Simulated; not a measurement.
# ZnCO: the cost of one run

Computed with an electronic-structure code (DFT PBE+D3(BJ), scalar-relativistic, plane waves, PAW, unless a step's input says otherwise).

3 further runs of the same task are left out: 3 set aside as unsound or not needed.

### Step 1. Starting point

Symmetry: P1, No. 1, triclinic system. Conventional cell: a = 3.272 Å, b = 3.272 Å, c = 17.000 Å, α = 90.00°, β = 90.00°, γ = 120.00°. Zn (site symmetry 1) is surrounded by 1 C at 1.77 Å and 3 O at 1.89 Å. Around O (site symmetry 1) lie 1 C at 1.77 Å and 3 Zn at 1.89 Å. C (site symmetry 1) is surrounded by 1 O at 1.77 Å and 1 Zn at 1.77 Å.

As a file:

```
CELL_PARAMETERS angstrom
3.27185 0.00000 0.00000
-1.63593 2.83351 0.00000
0.00000 0.00000 17.00000
ATOMIC_POSITIONS crystal
Zn 0.33333 0.66667 0.23529
O 0.66667 0.33333 0.23529
C 0.66667 0.66667 0.31765
```

This is the geometry of the first run shown, built on a cell relaxed beforehand with the same method.

### Step 2. Plan of the line

Atoms count from 1 in the order of the input.

C is moved along a line over the surface and along the normal, above a rigid substrate.

The axes are (1) position of C3 along the first surface vector, from above Zn1: 6 values from 0.00 to 2.73 Å, periodic; (2) height of C3 above the plane of Zn1: 8 values from 0.67 to 3.73 Å.

Nothing else is relaxed. Points are written as (first, second).

### Step 3. The run at (1.09 Å, 1.40 Å)

A dipole layer in the vacuum cancels the field that periodic copies would set up if the slab's two faces differ.

Input file input.yaml:

```yaml
crystal:
  lattice:
    - [3.2718507662, 0.0, 0.0]
    - [-1.6359253831, 2.8335058809, 0.0]
    - [0.0, 0.0, 17.0]
  atoms:
    - { symbol: Zn, position: [0.3333333333, 0.6666666667, 0.2352941176] }
    - { symbol: O, position: [0.6666666667, 0.3333333333, 0.2352941176] }
    - { symbol: C, position: [0.6666666667, 0.6666666667, 0.3176470588], spin: 2.0 }
basis:
  ecutwfc: 420
kpoints:
  mp_grid: { grid: [9, 9, 1] }
hamiltonian:
  xc: pbe
  pseudopotentials: { kind: paw, paw: { folder: soft_1 } }
  dispersion: d3bj
scf:
  occupations: { method: gaussian, width: 0.05 }
output:
  forces: true
  eigenvalues: true
  populations: true
magnetization:
  spin_polarized: true
efield:
  axis: 3
  dipole_correction: true
  ramp_width: 0.04
```

Command:

```console
$ dft run input.yaml --threads 1 --pin off --max-ram 3072MiB --backend cpu --events-out ev --progress --plain --runs-dir out
```

Q: Estimate wall time and peak memory on 1 thread of Arm Neoverse V2, shared host.

About 37 s, with a peak of 0.46 GiB.
